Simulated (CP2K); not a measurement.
**CH6FGeNO (SMILES [OH][GeH2][NH]CF) at 3 levels**

Aim: a comparison of 3 runs (MNDO, PM3, GFN0-xTB) of CH6FGeNO. 

The calculation is run with CP2K 2026.2.

## 1. Starting point

The species is CH6FGeNO (11 atoms), typed as a singlet with charge 0. As SMILES, `[OH][GeH2][NH]CF`. The shape is that of a PBE0-D4/def2-TZVP optimisation.

Bond lengths: O1–Ge2 1.777 Å, Ge2–N3 1.845 Å, N3–C4 1.400 Å, C4–F5 1.416 Å, O1–H6 0.962 Å, Ge2–H7 1.538 Å, Ge2–H8 1.529 Å, N3–H9 1.010 Å, C4–H10 1.092 Å, C4–H11 1.093 Å. Some angles: O1–Ge2–N3 111.6°, Ge2–N3–C4 118.5°, N3–C4–F5 112.7°, O1–Ge2–H7 111.1°, O1–Ge2–H8 104.9°, N3–Ge2–H7 104.9°, N3–Ge2–H8 109.4°, Ge2–O1–H6 110.9°, Ge2–N3–H9 115.3°, C4–N3–H9 113.0°.

## 2. Energy and gradient at MNDO (run 1)

molecule.inp reads:

```
&GLOBAL
 PROJECT_NAME molecule
 RUN_TYPE ENERGY_FORCE
 PRINT_LEVEL MEDIUM
&END GLOBAL

&FORCE_EVAL
 METHOD QUICKSTEP
 &DFT
  &QS
   METHOD MNDO
   EPS_DEFAULT 1.0E-10
   &SE
    &COULOMB
     CUTOFF [angstrom] 50
     RC_RANGE [angstrom] 0
    &END COULOMB
    &EXCHANGE
     CUTOFF [angstrom] 50
     RC_RANGE [angstrom] 0
    &END EXCHANGE
   &END SE
  &END QS
  &POISSON
   PERIODIC NONE
   POISSON_SOLVER ANALYTIC
  &END POISSON
  &SCF
   SCF_GUESS ATOMIC
   EPS_SCF 1.0E-07
   MAX_SCF 150
   ADDED_MOS 2
   MAX_DIIS 12
   EPS_DIIS 0.01
   &DIAGONALIZATION
    ALGORITHM STANDARD
   &END DIAGONALIZATION
   &MIXING
    METHOD DIRECT_P_MIXING
    ALPHA 0.4
   &END MIXING
  &END SCF
  &PRINT
   &MOMENTS
    PERIODIC F
    REFERENCE COM
    MAX_MOMENT 1
   &END MOMENTS
   &MO ON
    ENERGIES T
    OCCUPATION_NUMBERS T
    NDIGITS 6
    &EACH
     QS_SCF 0
    &END EACH
    ADD_LAST NUMERIC
   &END MO
   &HIRSHFELD OFF
   &END HIRSHFELD
  &END PRINT
 &END DFT
 &SUBSYS
  &CELL
   ABC 14.5 13.1 13
   PERIODIC NONE
  &END CELL
  &COORD
   SCALED T
   O    0.40437931   0.57167939   0.38642308
   Ge   0.40708276   0.45872519   0.46203846
   N    0.52478621   0.40597710   0.47116923
   C    0.58843448   0.45490076   0.53545385
   F    0.60780690   0.55609924   0.50393077
   H    0.45317241   0.61744275   0.40600000
   H    0.37878621   0.48086260   0.57383846
   H    0.34520000   0.38324427   0.40478462
   H    0.55265517   0.38255725   0.40396154
   H    0.65480000   0.41547328   0.53622308
   H    0.56129655   0.46179389   0.61357692
  &END COORD
 &END SUBSYS
 &PRINT
  &FORCES ON
  &END FORCES
 &END PRINT
&END FORCE_EVAL
```

On the command line:

```
$ OMP_NUM_THREADS=1 cp2k.psmp molecule.inp > molecule.out
```

Standard output:

```text
CP2K| version string:                                       CP2K version 2026.2
 CP2K| Input file name                                              molecule.inp

[... 220 lines left out ...]
  *** SCF run converged in    30 steps ***
[... 9 lines left out ...]
  Heat of formation [kcal/mol]:                              -104.47831975242408
[... 24 lines left out ...]
 SE_DIPOLE| Moment [a.u.]          -0.17935472       0.57208538      -0.38263853
[... 1 line left out ...]
 SE_DIPOLE| Derivative [a.u.]       0.00000000       0.00000000       0.00000000
[... 43 lines left out ...]
 -------------------------------------------------------------------------------
```

It took 1.1 s on 1 thread of Intel Xeon Platinum 8488C (Sapphire Rapids), shared host; peak memory 0.19 GiB.

## 3. Energy and gradient at PM3 (run 2)

calc.py reads:

```python
import numpy as np
from ase import Atoms
from ase.calculators.cp2k import CP2K

atoms = Atoms(['O', 'Ge', 'N', 'C', 'F', 'H', 'H', 'H', 'H', 'H', 'H'],
              positions=[(-1.352100, 1.304500, -1.235200),
                         (-1.312900, -0.175200, -0.252200),
                         (0.393800, -0.866200, -0.133500),
                         (1.316700, -0.225300, 0.702200),
                         (1.597600, 1.100400, 0.292400),
                         (-0.644600, 1.904000, -0.980700),
                         (-1.723200, 0.114800, 1.201200),
                         (-2.210200, -1.164000, -0.996500),
                         (0.797900, -1.173000, -1.007200),
                         (2.279000, -0.741800, 0.712200),
                         (0.923200, -0.135000, 1.717800)])
atoms.set_cell([20.5, 19.1, 19.0])
atoms.center()
template = """
&FORCE_EVAL
 METHOD Quickstep
 &DFT
  CHARGE 0
  MULTIPLICITY 1
  &QS
   METHOD PM3
   EPS_DEFAULT 1.0E-10
   &SE
    &COULOMB
     CUTOFF [angstrom] 50
     RC_RANGE [angstrom] 0
    &END COULOMB
    &EXCHANGE
     CUTOFF [angstrom] 50
     RC_RANGE [angstrom] 0
    &END EXCHANGE
   &END SE
  &END QS
  &POISSON
   PERIODIC NONE
   POISSON_SOLVER ANALYTIC
  &END POISSON
  &SCF
   SCF_GUESS ATOMIC
   EPS_SCF 1.0E-06
   MAX_SCF 100
   ADDED_MOS 2
   &DIAGONALIZATION
    ALGORITHM STANDARD
   &END DIAGONALIZATION
   &MIXING
    METHOD DIRECT_P_MIXING
    ALPHA 0.4
   &END MIXING
  &END SCF
  &PRINT
   &MOMENTS
    PERIODIC F
    REFERENCE COM
    MAX_MOMENT 1
   &END MOMENTS
   &MO ON
    ENERGIES T
    OCCUPATION_NUMBERS T
    NDIGITS 6
    &EACH
     QS_SCF 0
    &END EACH
    ADD_LAST NUMERIC
   &END MO
   &HIRSHFELD OFF
   &END HIRSHFELD
  &END PRINT
 &END DFT
 &SUBSYS
 &END SUBSYS
&END FORCE_EVAL
"""
calc = CP2K(command="cp2k.psmp -s", label="run", inp=template, basis_set=None, basis_set_file=None, potential_file=None, pseudo_potential=None, xc=None, cutoff=None, max_scf=None, charge=None, uks=False,
            force_eval_method=None, print_level="LOW", poisson_solver=None, stress_tensor=False)
atoms.calc = calc
e = atoms.get_potential_energy()
f = atoms.get_forces()
print(f"energy = {e:.6f} eV")
print("forces (eV/angstrom):")
for s, v in zip(atoms.get_chemical_symbols(), f):
    print(f"{s:2s} {v[0]:10.5f} {v[1]:10.5f} {v[2]:10.5f}")
```

On the command line:

```
$ OMP_NUM_THREADS=1 python calc.py
```

Standard output:

```text
energy = -1195.482003 eV
forces (eV/angstrom):
O     0.83166    1.38092   -0.25436
Ge   -0.78893   -0.60403    0.80487
N    -0.25638   -1.51455   -1.86934
C     1.43884    3.11262    0.47814
F    -0.44855   -2.04258    0.44596
H    -0.70476   -0.24210   -0.37813
H    -0.12007   -0.14438   -0.25290
H     0.03865    0.03895    0.23043
H    -0.19612    0.19467    0.41961
H     0.34479   -0.18669    0.03882
H    -0.13915    0.00717    0.33689
```

run.out:

```text
CP2K| version string:                                       CP2K version 2026.2
 CP2K| Input file name                                                   run.inp

[... 19 lines left out ...]
 *** WARNING in qs_kind_types.F:2264 :: Information provided in the input ***
[... 11 lines left out ...]
 *** WARNING in qs_kind_types.F:2264 :: Information provided in the input ***
[... 86 lines left out ...]
  Heat of formation [kcal/mol]:                               -96.24730447242224
[... 16 lines left out ...]
 SE_DIPOLE| Derivative [a.u.]       0.00000000       0.00000000       0.00000000
[... 27 lines left out ...]
 -------------------------------------------------------------------------------
```

Wall time 1.6 s (1 thread of Intel Xeon Platinum 8488C (Sapphire Rapids), shared host); peak memory 0.19 GiB.

## 4. A single-point energy at GFN0-xTB (run 3)

molecule.xyz reads:

```xyz
11

O     -1.352100     1.304500    -1.235200
Ge    -1.312900    -0.175200    -0.252200
N      0.393800    -0.866200    -0.133500
C      1.316700    -0.225300     0.702200
F      1.597600     1.100400     0.292400
H     -0.644600     1.904000    -0.980700
H     -1.723200     0.114800     1.201200
H     -2.210200    -1.164000    -0.996500
H      0.797900    -1.173000    -1.007200
H      2.279000    -0.741800     0.712200
H      0.923200    -0.135000     1.717800
```

gas.inp reads:

```
&GLOBAL
    PROJECT_NAME gas
    RUN_TYPE ENERGY
    PRINT_LEVEL LOW
&END GLOBAL
&FORCE_EVAL
    METHOD QS
    &DFT
        &QS
            METHOD XTB
            EPS_DEFAULT 1.0E-12
            &XTB
                GFN_TYPE 0
                CHECK_ATOMIC_CHARGES F
            &END XTB
        &END QS
        &POISSON
            PERIODIC NONE
            POISSON_SOLVER ANALYTIC
        &END POISSON
        &SCF
            SCF_GUESS ATOMIC
            EPS_SCF 1.0E-07
            MAX_SCF 150
            ADDED_MOS 4
            &DIAGONALIZATION
                ALGORITHM STANDARD
            &END DIAGONALIZATION
            &MIXING
                METHOD DIRECT_P_MIXING
                ALPHA 0.4
            &END MIXING
            &SMEAR ON
                METHOD FERMI_DIRAC
                ELECTRONIC_TEMPERATURE [K] 300
            &END SMEAR
        &END SCF
        &PRINT
            &MOMENTS
                PERIODIC F
                REFERENCE COM
                MAX_MOMENT 1
            &END MOMENTS
            &MO ON
                ENERGIES T
                OCCUPATION_NUMBERS T
                NDIGITS 6
                &EACH
                    QS_SCF 0
                &END EACH
                ADD_LAST NUMERIC
            &END MO
            &HIRSHFELD OFF
            &END HIRSHFELD
        &END PRINT
    &END DFT
    &SUBSYS
        &CELL
            ABC 14.5 13.1 13
            PERIODIC NONE
        &END CELL
        &TOPOLOGY
            COORD_FILE_NAME molecule.xyz
            COORD_FILE_FORMAT XYZ
            &CENTER_COORDINATES
            &END CENTER_COORDINATES
        &END TOPOLOGY
    &END SUBSYS
&END FORCE_EVAL
```

On the command line:

```
$ OMP_NUM_THREADS=1 cp2k.psmp gas.inp > gas.out
```

Standard output:

```text
CP2K| version string:                                       CP2K version 2026.2
 CP2K| Input file name                                                   gas.inp

[... 59 lines left out ...]
  Core Hamiltonian energy:                                    -17.45878344940319
[... 3 lines left out ...]
  Dispersion energy:                                           -0.00304019489618
[... 5 lines left out ...]
 TB_DIPOLE| Dipole type                                             non-periodic
[... 3 lines left out ...]
 TB_DIPOLE| Derivative [a.u.]       0.00000000       0.00000000       0.00000000
[... 41 lines left out ...]
 -------------------------------------------------------------------------------
```

It took 0.95 s on 1 thread of Intel Xeon Platinum 8488C (Sapphire Rapids), shared host; peak memory 0.19 GiB.

## 5. All runs side by side

| run | level | SCF convergence threshold | SCF iteration cap | cell | energy (Eh) | dipole moment (D) | HOMO energy (eV) | LUMO energy (eV) | wall time |
| --- | --- | --- | --- | --- | --- | --- | --- | --- | --- |
| 1 | MNDO | 1e-07 | 150 | (14.5, 13.1, 13) | -47.883858 | 1.81 | -11.06 | 1.26 | 1.1 s |
| 2 | PM3 | 1e-06 | 100 | (20.5, 19.1, 19) | -43.933157 | 2.03 | -9.96 | -0.25 | 1.6 s |
| 3 | GFN0-xTB | 1e-07 | 150 | (14.5, 13.1, 13) | -17.586088 | 2.00 | -11.67 | -5.05 | 0.95 s |

## 6. Outcome

| quantity | value |
| --- | --- |
| run 3: total energy | -17.58609 Eh |
| run 3: dipole moment (from atomic charges alone) | 2.00 D |
| run 3: HOMO energy | -11.67 eV |
| run 3: LUMO energy | -5.05 eV |
| run 3: HOMO–LUMO gap | 6.62 eV |
| run 3: dispersion energy | -7.98 kJ/mol |

What this shows: The dipole moment runs from 1.81 D (MNDO) to 2.03 D (PM3). The HOMO–LUMO gap runs from 6.62 eV (GFN0-xTB) to 12.33 eV (MNDO). All runs together took 3.7 s, the longest 1.6 s.
